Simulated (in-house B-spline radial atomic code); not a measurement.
**Lr³⁸⁺: excited configurations in jj coupling**

Wanted: excitation energies of Lr³⁸⁺ as differences of total energies (ΔSCF).

Program: in-house B-spline radial atomic code version 1. Level of theory: Dirac-Hartree-Fock, average of configuration, Fermi nucleus, basis-set limit. These are calculated values, not measurements, unless marked.

## Step 1: What is computed

| Quantity | Value |
| --- | --- |
| element | lawrencium (Z = 103) |
| charge | +38 |
| electrons | 65 |
| configuration | 1s2 2s2 2p6 3s2 3p6 3d10 4s2 4p6 4d10 4f14 5s2 5p-2 5p+1 |
| Hamiltonian | Dirac-Coulomb |
| nucleus | Fermi, rms radius 5.947 fm |

In configurations, a minus sign after the shell means j = l − 1/2 and a plus sign j = l + 1/2; the count of electrons follows.

The run's settings:

```ini
Z = 103
electrons = 65.0
configuration = 1s2 2s2 2p6 3s2 3p6 3d10 4s2 4p6 4d10 4f14 5s2 5p-2 5p+1
hamiltonian = dirac
method = hf
spin_polarised = False
nucleus = fermi
rms_radius = 5.946506266393366
mass_number = 266
atomic_mass = 266.119874
speed_of_light = 137.035999084
```

From the earlier run of the reference: total energy -37001.254198 hartree. Levels, eight at most:

```csv
orbital,occupation,energy (eV),<r> (bohr)
4p3/2,4,-2768.58,0.2968
4d3/2,4,-2439.47,0.2887
4d5/2,6,-2355.89,0.2989
4f5/2,6,-1927.07,0.2776
4f7/2,8,-1903.10,0.2823
5s1/2,2,-1644.88,0.5002
5p1/2,2,-1550.09,0.5068
5p3/2,1,-1398.21,0.5613
```

## Step 2: Run with 1s2 2s2 2p6 3s2 3p6 3d10 4s2 4p6 4d-3 4d+6 4f14 5s2 5p+3 9g+1

Settings: those of step 1 with these lines changed.

```diff
@@ -2,3 +2,3 @@
 electrons = 65.0
-configuration = 1s2 2s2 2p6 3s2 3p6 3d10 4s2 4p6 4d10 4f14 5s2 5p-2 5p+1
+configuration = 1s2 2s2 2p6 3s2 3p6 3d10 4s2 4p6 4d-3 4d+6 4f14 5s2 5p+3 9g+1
 hamiltonian = dirac
```

From the run's result record (rounded, not every field):

```text
{
  "status": "converged",
  "iterations": 9,
  "energy [hartree]": {"total": -36910.2167833, "kinetic": 48741.1547264, "nuclear": -95205.0873758, "coulomb": 10069.5303954, "exact_exchange": -515.814529231},
  "breit [hartree]": {"gaunt": 63.23681, "retardation": -6.524299, "frequency_dependence": -1.743353},
  "qed [hartree]": {"self_energy": 56.56999, "uehling": -17.08946, "wichmann_kroll": 1.018847},
  "recoil [hartree]": 0.04092601,
  "total_with_corrections [hartree]": -36814.7073238,
  "orbitals [hartree, bohr; first row names the columns]": [
    ["name", "occ", "eps", "<r>"],
    ["1s1/2", 2.0, -5718.0441, 0.011431],
    ["2s1/2", 2.0, -1166.0009, 0.04701],
    ["2p1/2", 2.0, -1130.0682, 0.037375],
    ["2p3/2", 4.0, -878.77791, 0.049175],
    ["3s1/2", 2.0, -344.57451, 0.12299],
    ["3p1/2", 2.0, -328.0445, 0.11475],
    ["3p3/2", 4.0, -267.72668, 0.13556],
    ["3d3/2", 4.0, -242.48083, 0.11638],
    ["3d5/2", 6.0, -231.31432, 0.12217],
    ["4s1/2", 2.0, -129.20102, 0.26249],
    ["4p1/2", 2.0, -121.1463, 0.25923],
    ["4p3/2", 4.0, -104.20198, 0.29534],
    ["4d3/2", 3.0, -92.051355, 0.2867],
    ["4d5/2", 6.0, -89.035483, 0.29706],
    ["4f5/2", 6.0, -73.178062, 0.2751],
    ["4f7/2", 8.0, -72.469393, 0.27994],
    ["5s1/2", 2.0, -62.076251, 0.49649],
    ["5p3/2", 3.0, -52.835843, 0.55534],
    ["9g9/2", 1.0, -9.8560041, 2.7037]
  ],
  "sum_r [bohr^k]": {"-1": 924.7101, "1": 16.72473, "2": 13.02632},
  "energy_minus_base [hartree]": 91.0374146,
  "energy_minus_base_with_corrections [hartree]": 90.8048561
}
```

Run time: 2 s. Hardware: 1 thread, shared host.

energy_minus_base is the energy less that of the reference run.

## Step 3: Run with 1s2 2s2 2p6 3s2 3p6 3d10 4s2 4p6 4d10 4f14 5s2 5p-1 5p+1 9p-1

Settings: those of step 2 with these lines changed.

```diff
@@ -2,3 +2,3 @@
 electrons = 65.0
-configuration = 1s2 2s2 2p6 3s2 3p6 3d10 4s2 4p6 4d-3 4d+6 4f14 5s2 5p+3 9g+1
+configuration = 1s2 2s2 2p6 3s2 3p6 3d10 4s2 4p6 4d10 4f14 5s2 5p-1 5p+1 9p-1
 hamiltonian = dirac
```

Result record:

```text
{
  "status": "converged",
  "iterations": 11,
  "energy [hartree]": {"total": -36957.0411262, "kinetic": 48809.2817305, "nuclear": -95398.7331702, "coulomb": 10152.5888998, "exact_exchange": -520.178586393},
  "breit [hartree]": {"gaunt": 63.36626, "retardation": -6.528662, "frequency_dependence": -1.721624},
  "qed [hartree]": {"self_energy": 56.55449, "uehling": -17.09408, "wichmann_kroll": 1.019181},
  "recoil [hartree]": 0.04081201,
  "total_with_corrections [hartree]": -36861.4047476,
  "orbitals [hartree, bohr; first row names the columns]": [
    ["name", "occ", "eps", "<r>"],
    ["1s1/2", 2.0, -5716.2039, 0.011431],
    ["2s1/2", 2.0, -1164.2453, 0.047014],
    ["2p1/2", 2.0, -1128.3891, 0.037377],
    ["2p3/2", 4.0, -876.99032, 0.049182],
    ["3s1/2", 2.0, -343.06631, 0.12305],
    ["3p1/2", 2.0, -326.58568, 0.11478],
    ["3p3/2", 4.0, -266.22467, 0.13566],
    ["3d3/2", 4.0, -241.04642, 0.11631],
    ["3d5/2", 6.0, -229.78434, 0.12225],
    ["4s1/2", 2.0, -128.11302, 0.26316],
    ["4p1/2", 2.0, -120.32786, 0.25981],
    ["4p3/2", 4.0, -103.14411, 0.29641],
    ["4d3/2", 4.0, -91.040433, 0.28811],
    ["4d5/2", 6.0, -87.979513, 0.29835],
    ["4f5/2", 6.0, -72.230525, 0.27692],
    ["4f7/2", 8.0, -71.356245, 0.28166],
    ["5s1/2", 2.0, -61.440489, 0.49825],
    ["5p1/2", 1.0, -58.087974, 0.50475],
    ["5p3/2", 1.0, -52.405269, 0.55835],
    ["9p1/2", 1.0, -12.794254, 2.2799]
  ],
  "sum_r [bohr^k]": {"-1": 926.5902, "1": 16.03384, "2": 10.28017},
  "energy_minus_base [hartree]": 44.2130717,
  "energy_minus_base_with_corrections [hartree]": 44.1074323
}
```

Wall time 1.1 s (1 thread, shared host).

## Step 4: Configuration 1s2 2s2 2p6 3s2 3p6 3d10 4s2 4p6 4d10 4f14 5s2 5p-2 9g-1

Settings: those of step 3 with these lines changed.

```diff
@@ -2,3 +2,3 @@
 electrons = 65.0
-configuration = 1s2 2s2 2p6 3s2 3p6 3d10 4s2 4p6 4d10 4f14 5s2 5p-1 5p+1 9p-1
+configuration = 1s2 2s2 2p6 3s2 3p6 3d10 4s2 4p6 4d10 4f14 5s2 5p-2 9g-1
 hamiltonian = dirac
```

Result record:

```text
{
  "status": "converged",
  "iterations": 9,
  "energy [hartree]": {"total": -36959.7132762, "kinetic": 48827.5661774, "nuclear": -95425.4445764, "coulomb": 10160.2150089, "exact_exchange": -522.049886239},
  "breit [hartree]": {"gaunt": 63.40546, "retardation": -6.527138, "frequency_dependence": -1.71039},
  "qed [hartree]": {"self_energy": 56.55779, "uehling": -17.09984, "wichmann_kroll": 1.01958},
  "recoil [hartree]": 0.04073933,
  "total_with_corrections [hartree]": -36864.0270838,
  "orbitals [hartree, bohr; first row names the columns]": [
    ["name", "occ", "eps", "<r>"],
    ["1s1/2", 2.0, -5716.0199, 0.011431],
    ["2s1/2", 2.0, -1164.135, 0.047015],
    ["2p1/2", 2.0, -1128.3126, 0.037376],
    ["2p3/2", 4.0, -876.87087, 0.049183],
    ["3s1/2", 2.0, -342.96191, 0.12305],
    ["3p1/2", 2.0, -326.52101, 0.11476],
    ["3p3/2", 4.0, -266.10896, 0.13567],
    ["3d3/2", 4.0, -240.95584, 0.11632],
    ["3d5/2", 6.0, -229.68075, 0.12225],
    ["4s1/2", 2.0, -128.01356, 0.26325],
    ["4p1/2", 2.0, -120.29609, 0.25952],
    ["4p3/2", 4.0, -103.03271, 0.29657],
    ["4d3/2", 4.0, -90.9777, 0.28832],
    ["4d5/2", 6.0, -87.88643, 0.29845],
    ["4f5/2", 6.0, -72.158022, 0.27711],
    ["4f7/2", 8.0, -71.264891, 0.28176],
    ["5s1/2", 2.0, -61.435843, 0.49816],
    ["5p1/2", 2.0, -58.038008, 0.5047],
    ["9g7/2", 1.0, -9.8255903, 2.7117]
  ],
  "sum_r [bohr^k]": {"-1": 926.8496, "1": 16.41549, "2": 12.74589},
  "energy_minus_base [hartree]": 41.5409217,
  "energy_minus_base_with_corrections [hartree]": 41.4850961
}
```

It took 1.9 s on 1 thread, shared host.

## Step 5: Run with 1s2 2s2 2p6 3s2 3p6 3d10 4s2 4p6 4d-4 4d+5 4f14 5s2 5p-1 5p+2 6g+1

Settings: those of step 4 with these lines changed.

```diff
@@ -2,3 +2,3 @@
 electrons = 65.0
-configuration = 1s2 2s2 2p6 3s2 3p6 3d10 4s2 4p6 4d10 4f14 5s2 5p-2 9g-1
+configuration = 1s2 2s2 2p6 3s2 3p6 3d10 4s2 4p6 4d-4 4d+5 4f14 5s2 5p-1 5p+2 6g+1
 hamiltonian = dirac
```

Result record:

```text
{
  "status": "converged",
  "iterations": 9,
  "energy [hartree]": {"total": -36931.7020607, "kinetic": 48786.580214, "nuclear": -95327.499299, "coulomb": 10124.5709996, "exact_exchange": -515.353975196},
  "breit [hartree]": {"gaunt": 63.3285, "retardation": -6.524618, "frequency_dependence": -1.729121},
  "qed [hartree]": {"self_energy": 56.56708, "uehling": -17.09542, "wichmann_kroll": 1.019267},
  "recoil [hartree]": 0.040859,
  "total_with_corrections [hartree]": -36836.0955149,
  "orbitals [hartree, bohr; first row names the columns]": [
    ["name", "occ", "eps", "<r>"],
    ["1s1/2", 2.0, -5716.9373, 0.011431],
    ["2s1/2", 2.0, -1165.0186, 0.047012],
    ["2p1/2", 2.0, -1129.1736, 0.037377],
    ["2p3/2", 4.0, -877.74541, 0.049177],
    ["3s1/2", 2.0, -343.65676, 0.12301],
    ["3p1/2", 2.0, -327.19206, 0.11474],
    ["3p3/2", 4.0, -266.78944, 0.13558],
    ["3d3/2", 4.0, -241.67068, 0.11625],
    ["3d5/2", 6.0, -230.33927, 0.12232],
    ["4s1/2", 2.0, -128.34029, 0.26265],
    ["4p1/2", 2.0, -120.60609, 0.25929],
    ["4p3/2", 4.0, -103.22585, 0.29569],
    ["4d3/2", 4.0, -91.265105, 0.28717],
    ["4d5/2", 5.0, -88.17933, 0.29725],
    ["4f5/2", 6.0, -72.489177, 0.27558],
    ["4f7/2", 8.0, -71.52604, 0.28027],
    ["5s1/2", 2.0, -61.405505, 0.49697],
    ["5p1/2", 1.0, -58.025673, 0.50235],
    ["5p3/2", 2.0, -52.196513, 0.55654],
    ["6g9/2", 1.0, -22.544284, 1.0255]
  ],
  "sum_r [bohr^k]": {"-1": 925.8986, "1": 14.99713, "2": 5.899046},
  "energy_minus_base [hartree]": 69.5521373,
  "energy_minus_base_with_corrections [hartree]": 69.416665
}
```

Run time: 0.98 s. Hardware: 1 thread, shared host.

## Step 6: Run with 1s2 2s2 2p6 3s2 3p6 3d10 4s2 4p6 4d10 4f-6 4f+7 5s2 5p+3 9g-1

Settings: those of step 5 with these lines changed.

```diff
@@ -2,3 +2,3 @@
 electrons = 65.0
-configuration = 1s2 2s2 2p6 3s2 3p6 3d10 4s2 4p6 4d-4 4d+5 4f14 5s2 5p-1 5p+2 6g+1
+configuration = 1s2 2s2 2p6 3s2 3p6 3d10 4s2 4p6 4d10 4f-6 4f+7 5s2 5p+3 9g-1
 hamiltonian = dirac
```

Result record:

```text
{
  "status": "converged",
  "iterations": 9,
  "energy [hartree]": {"total": -36929.8965934, "kinetic": 48768.9476294, "nuclear": -95254.2883601, "coulomb": 10072.3390767, "exact_exchange": -516.894939455},
  "breit [hartree]": {"gaunt": 63.35392, "retardation": -6.537491, "frequency_dependence": -1.74253},
  "qed [hartree]": {"self_energy": 56.56651, "uehling": -17.08849, "wichmann_kroll": 1.018791},
  "recoil [hartree]": 0.04093554,
  "total_with_corrections [hartree]": -36834.2849447,
  "orbitals [hartree, bohr; first row names the columns]": [
    ["name", "occ", "eps", "<r>"],
    ["1s1/2", 2.0, -5717.5561, 0.011431],
    ["2s1/2", 2.0, -1165.6528, 0.047016],
    ["2p1/2", 2.0, -1129.7146, 0.037381],
    ["2p3/2", 4.0, -878.42331, 0.049183],
    ["3s1/2", 2.0, -344.57772, 0.12302],
    ["3p1/2", 2.0, -328.05758, 0.11479],
    ["3p3/2", 4.0, -267.71906, 0.13559],
    ["3d3/2", 4.0, -242.5562, 0.1163],
    ["3d5/2", 6.0, -231.23559, 0.12219],
    ["4s1/2", 2.0, -129.30189, 0.26246],
    ["4p1/2", 2.0, -121.46366, 0.2592],
    ["4p3/2", 4.0, -104.22452, 0.29529],
    ["4d3/2", 4.0, -92.125262, 0.28672],
    ["4d5/2", 6.0, -88.963997, 0.29709],
    ["4f5/2", 6.0, -73.404294, 0.27493],
    ["4f7/2", 7.0, -72.491089, 0.27976],
    ["5s1/2", 2.0, -62.086325, 0.49641],
    ["5p3/2", 3.0, -52.836849, 0.55533],
    ["9g7/2", 1.0, -9.8662769, 2.7002]
  ],
  "sum_r [bohr^k]": {"-1": 925.1877, "1": 16.72552, "2": 13.00887},
  "energy_minus_base [hartree]": 71.3576045,
  "energy_minus_base_with_corrections [hartree]": 71.2272351
}
```

Run time: 2 s. Hardware: 1 thread, shared host.

## Step 7: 1s2 2s2 2p6 3s2 3p6 3d10 4s2 4p6 4d10 4f14 5s2 5p-1 5p+2

Settings: those of step 6 with these lines changed.

```diff
@@ -2,3 +2,3 @@
 electrons = 65.0
-configuration = 1s2 2s2 2p6 3s2 3p6 3d10 4s2 4p6 4d10 4f-6 4f+7 5s2 5p+3 9g-1
+configuration = 1s2 2s2 2p6 3s2 3p6 3d10 4s2 4p6 4d10 4f14 5s2 5p-1 5p+2
 hamiltonian = dirac
```

Result record:

```text
{
  "status": "converged",
  "iterations": 9,
  "energy [hartree]": {"total": -36995.7255754, "kinetic": 48847.8658882, "nuclear": -95560.5462364, "coulomb": 10238.8397356, "exact_exchange": -521.88496286},
  "breit [hartree]": {"gaunt": 63.42239, "retardation": -6.540131, "frequency_dependence": -1.729665},
  "qed [hartree]": {"self_energy": 56.56099, "uehling": -17.09222, "wichmann_kroll": 1.019079},
  "recoil [hartree]": 0.04085129,
  "total_with_corrections [hartree]": -36900.044269,
  "orbitals [hartree, bohr; first row names the columns]": [
    ["name", "occ", "eps", "<r>"],
    ["1s1/2", 2.0, -5714.6332, 0.011431],
    ["2s1/2", 2.0, -1162.7522, 0.047015],
    ["2p1/2", 2.0, -1126.865, 0.037379],
    ["2p3/2", 4.0, -875.5106, 0.049183],
    ["3s1/2", 2.0, -341.67637, 0.12306],
    ["3p1/2", 2.0, -325.17589, 0.1148],
    ["3p3/2", 4.0, -264.85364, 0.13567],
    ["3d3/2", 4.0, -239.64074, 0.11634],
    ["3d5/2", 6.0, -228.38959, 0.12228],
    ["4s1/2", 2.0, -126.84263, 0.26326],
    ["4p1/2", 2.0, -119.0348, 0.25997],
    ["4p3/2", 4.0, -101.90977, 0.29663],
    ["4d3/2", 4.0, -89.768901, 0.28845],
    ["4d5/2", 6.0, -86.725881, 0.29876],
    ["4f5/2", 6.0, -70.950211, 0.27743],
    ["4f7/2", 8.0, -70.084111, 0.28221],
    ["5s1/2", 2.0, -60.508978, 0.5003],
    ["5p1/2", 1.0, -57.134509, 0.50616],
    ["5p3/2", 2.0, -51.428343, 0.56104]
  ],
  "sum_r [bohr^k]": {"-1": 928.1611, "1": 14.33622, "2": 4.858141},
  "energy_minus_base [hartree]": 5.5286225,
  "energy_minus_base_with_corrections [hartree]": 5.46791088
}
```

Wall time 0.8 s (1 thread, shared host).

## Step 8: All configurations in order

| net move | configuration | energy above the reference (eV) | with Breit, QED, recoil (eV) | largest <r> (bohr) |
| --- | --- | --- | --- | --- |
| 5p1/2 → 5p3/2 | 1s2 2s2 2p6 3s2 3p6 3d10 4s2 4p6 4d10 4f14 5s2 5p-1 5p+2 | 150.44 | 148.79 | 0.561 |
| 5p3/2 → 9g7/2 | 1s2 2s2 2p6 3s2 3p6 3d10 4s2 4p6 4d10 4f14 5s2 5p-2 9g-1 | 1130.39 | 1128.87 | 2.71 |
| 5p1/2 → 9p1/2 | 1s2 2s2 2p6 3s2 3p6 3d10 4s2 4p6 4d10 4f14 5s2 5p-1 5p+1 9p-1 | 1203.10 | 1200.22 | 2.28 |
| 4d5/2, 5p1/2 → 5p3/2, 6g9/2 | 1s2 2s2 2p6 3s2 3p6 3d10 4s2 4p6 4d-4 4d+5 4f14 5s2 5p-1 5p+2 6g+1 | 1892.61 | 1888.92 | 1.03 |
| 4f7/2, 2×5p1/2 → 2×5p3/2, 9g7/2 | 1s2 2s2 2p6 3s2 3p6 3d10 4s2 4p6 4d10 4f-6 4f+7 5s2 5p+3 9g-1 | 1941.74 | 1938.19 | 2.70 |
| 4d3/2, 2×5p1/2 → 2×5p3/2, 9g9/2 | 1s2 2s2 2p6 3s2 3p6 3d10 4s2 4p6 4d-3 4d+6 4f14 5s2 5p+3 9g+1 | 2477.25 | 2470.93 | 2.70 |

The lowest of them is 5p1/2 → 5p3/2 at 150.44 eV and the highest 4d3/2, 2×5p1/2 → 2×5p3/2, 9g9/2 at 2477.25 eV. 3 of them lie more than 2 % above the ionisation threshold that Koopmans' theorem gives (1398.21 eV), where such states can decay by emitting an electron. Two partly filled shells share a symmetry and can mix in the average, which may lower the energy, for: 5p1/2 → 9p1/2. These are averages over configurations, without correlation, not spectroscopic levels.
